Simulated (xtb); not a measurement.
**Si2H3SF3 (SMILES F[SiH2]S[SiH](F)F) at GFN1-xTB**

What is the vertical ionisation energy of Si2H3SF3 at GFN1-xTB? 

The results are computed with xtb 6.7.1.

12 further runs of the same task are left out: 12 set aside as unsound or not needed.

### Step 1. Starting point

Si2H3SF3 has 9 atoms, charge 0, and is taken as a singlet. SMILES: `F[SiH2]S[SiH](F)F`. The shape is that of a PBE0-D4/def2-TZVP optimisation. This is one conformer, not always the lowest.

Bond lengths: F1–Si2 1.592 Å, Si2–S3 2.135 Å, S3–Si4 2.107 Å, Si4–F5 1.584 Å, Si4–F6 1.585 Å, Si2–H7 1.477 Å, Si2–H8 1.476 Å, Si4–H9 1.469 Å. Some angles: F1–Si2–S3 110.3°, Si2–S3–Si4 98.8°, S3–Si4–F5 111.1°, S3–Si4–F6 110.7°, F5–Si4–F6 105.9°, F1–Si2–H7 108.3°, F1–Si2–H8 108.0°, S3–Si2–H7 110.5°, S3–Si2–H8 106.3°, S3–Si4–H9 110.0°.

### Step 2. Energy and gradient at GFN1-xTB

File coord:

```
$coord
     -2.422628891770     -3.933653901021      1.280478422046  f
     -0.348276524769     -1.993850034093      2.272584637475  si
      2.393527109451     -1.281612257721     -0.599421126731  s
      0.668207157668      1.868372219417     -2.317938064466  si
      0.872297579127      4.292890837312     -0.574854687111  f
     -2.260301417665      1.387247948088     -2.716670276762  f
     -1.639904330950      0.371142210877      2.999940222843  h
      1.022530806035     -3.202518863403      4.380574129495  h
      1.881600302290      2.404298548361     -4.757196546133  h
$end
```

Started as:

```console
xtb coord --grad -c 0 --gfn 1 > run.log
```

Standard output:

```text
* xtb version 6.7.1
[...]
          :  # basis functions                  48          :
[...]
          :  # electrons                        38          :
[...]
          :  Hamiltonian                  GFN1-xTB          :
[...]
          :  net charge                          0          :
          :  unpaired electrons                  0          :
[...]
   *** convergence criteria satisfied after 12 iterations ***
[...]
         ::                     SUMMARY                     ::
         :::::::::::::::::::::::::::::::::::::::::::::::::::::
         :: total energy             -24.796421053344 Eh    ::
         :: gradient norm              0.031626189863 Eh/a0 ::
         :: HOMO-LUMO gap              6.792452917534 eV    ::
         ::.................................................::
         :: SCC energy               -24.880699368773 Eh    ::
         :: -> electrostatic           0.036339165897 Eh    ::
         :: repulsion energy           0.087861857879 Eh    ::
         :: dispersion energy         -0.003583542450 Eh    ::
         :: halogen bond corr.         0.000000000000 Eh    ::
         :: add. restraining           0.000000000000 Eh    ::
         :: total charge              -0.000000000000 e     ::
         :::::::::::::::::::::::::::::::::::::::::::::::::::::
[...]
        19        2.0000           -0.4305335             -11.7154 (HOMO)
        20                         -0.1809154              -4.9230 (LUMO)
[...]
     #   Z sym  total        # sym  WBO       # sym  WBO       # sym  WBO
 ---------------------------------------------------------------------------
     1   9 f    1.333 --     2 si   1.286
     2  14 si   4.502 --     1 f    1.286     3 s    1.195     8 h    0.926
                             7 h    0.920     4 si   0.153
     3  16 s    2.536 --     2 si   1.195     4 si   1.188
     4  14 si   4.786 --     5 f    1.250     6 f    1.250     3 s    1.188
                             9 h    0.925     2 si   0.153
     5   9 f    1.318 --     4 si   1.250
     6   9 f    1.324 --     4 si   1.250
     7   1 h    0.992 --     2 si   0.920
     8   1 h    0.993 --     2 si   0.926
     9   1 h    0.995 --     4 si   0.925
 ---------------------------------------------------------------------------
[...]
          | TOTAL ENERGY              -24.796421053344 Eh   |
          | GRADIENT NORM               0.031626189863 Eh/α |
          | HOMO-LUMO GAP               6.792452917534 eV   |
           -------------------------------------------------
[...]
```

Standard error:

```text
normal termination of xtb
```

It took 0.034 s on 1 thread of Intel Xeon 6975P-C (Granite Rapids), shared host.

### Step 3. The doublet cation at the same level

File input.inp:

```
$chrg 1
$spin 1
$end
```

File mol.xyz:

```xyz
9
start
F     -1.28200000    -2.08160000     0.67760000
Si    -0.18430000    -1.05510000     1.20260000
S      1.26660000    -0.67820000    -0.31720000
Si     0.35360000     0.98870000    -1.22660000
F      0.46160000     2.27170000    -0.30420000
F     -1.19610000     0.73410000    -1.43760000
H     -0.86780000     0.19640000     1.58750000
H      0.54110000    -1.69470000     2.31810000
H      0.99570000     1.27230000    -2.51740000
```

Started as:

```console
xtb --input input.inp --gfn 1 --json --grad -P 1 -- mol.xyz > run.log
```

Standard output:

```text
* xtb version 6.7.1
[...]
          :  # basis functions                  48          :
[...]
          :  # electrons                        37          :
[...]
          :  Hamiltonian                  GFN1-xTB          :
[...]
          :  net charge                          1          :
          :  unpaired electrons                  1          :
[...]
   *** convergence criteria satisfied after 17 iterations ***
[...]
         ::                     SUMMARY                     ::
         :::::::::::::::::::::::::::::::::::::::::::::::::::::
         :: total energy             -24.252526937865 Eh    ::
         :: gradient norm              0.036655918396 Eh/a0 ::
         :: HOMO-LUMO gap              7.127954171335 eV    ::
         ::.................................................::
         :: SCC energy               -24.336805253297 Eh    ::
         :: -> electrostatic           0.103112213956 Eh    ::
         :: repulsion energy           0.087861857882 Eh    ::
         :: dispersion energy         -0.003583542450 Eh    ::
         :: halogen bond corr.         0.000000000000 Eh    ::
         :: add. restraining           0.000000000000 Eh    ::
         :: total charge               1.000000000054 e     ::
         :::::::::::::::::::::::::::::::::::::::::::::::::::::
[...]
        19        1.1053           -0.6475899             -17.6218 (HOMO)
        20                         -0.3856424             -10.4939 (LUMO)
[...]
     #   Z sym  total        # sym  WBO       # sym  WBO       # sym  WBO
 ---------------------------------------------------------------------------
     1   9 F    1.429 --     2 Si   1.371
     2  14 Si   4.257 --     1 F    1.371     3 S    1.141     7 H    0.771
                             8 H    0.770     4 Si   0.144
     3  16 S    2.397 --     2 Si   1.141     4 Si   0.979
     4  14 Si   4.594 --     5 F    1.314     6 F    1.304     3 S    0.979
                             9 H    0.800     2 Si   0.144
     5   9 F    1.389 --     4 Si   1.314
     6   9 F    1.401 --     4 Si   1.304
     7   1 H    0.934 --     2 Si   0.771
     8   1 H    0.929 --     2 Si   0.770
     9   1 H    0.940 --     4 Si   0.800
 ---------------------------------------------------------------------------
[...]
          | TOTAL ENERGY              -24.252526937865 Eh   |
          | GRADIENT NORM               0.036655918396 Eh/α |
          | HOMO-LUMO GAP               7.127954171335 eV   |
           -------------------------------------------------
[...]
```

Standard error:

```text
normal termination of xtb
```

Run time: 0.034 s. Hardware: 1 thread of Intel Xeon 6975P-C (Granite Rapids), shared host.

### Step 4. Summary of results

At GFN1-xTB:

| quantity | value |
| --- | --- |
| singlet Si2H3SF3: total energy | -24.79642 Eh |
| singlet Si2H3SF3: dipole moment | 0.97 D |
| singlet Si2H3SF3: HOMO energy | -11.72 eV |
| singlet Si2H3SF3: LUMO energy | -4.92 eV |
| singlet Si2H3SF3: HOMO–LUMO gap | 6.79 eV |
| singlet Si2H3SF3: dispersion energy | -9.41 kJ/mol |
| singlet Si2H3SF3: largest force on an atom | 0.751 eV/Å |
| doublet cation: total energy | -24.25253 Eh |
| doublet cation: HOMO energy (partly filled) | -17.62 eV |
| doublet cation: LUMO energy | -10.49 eV |
| doublet cation: dispersion energy | -9.41 kJ/mol |
| doublet cation: largest force on an atom | 1.158 eV/Å |
| vertical ionisation energy (to the doublet cation) | 14.800 eV |

The vertical ionisation energy comes to 14.80 eV (341 kcal/mol). The largest force (singlet Si2H3SF3) is 0.75 eV/Å: the shape isn't a stationary point for this species at this level. xTB total energies overstate such differences by several eV unless an empirical shift is taken off; none is applied here. Mulliken charges (singlet Si2H3SF3) run from -0.23 on F5 to +0.54 on Si4. Mulliken charges (doublet cation) run from -0.18 on F5 to +0.66 on Si4.
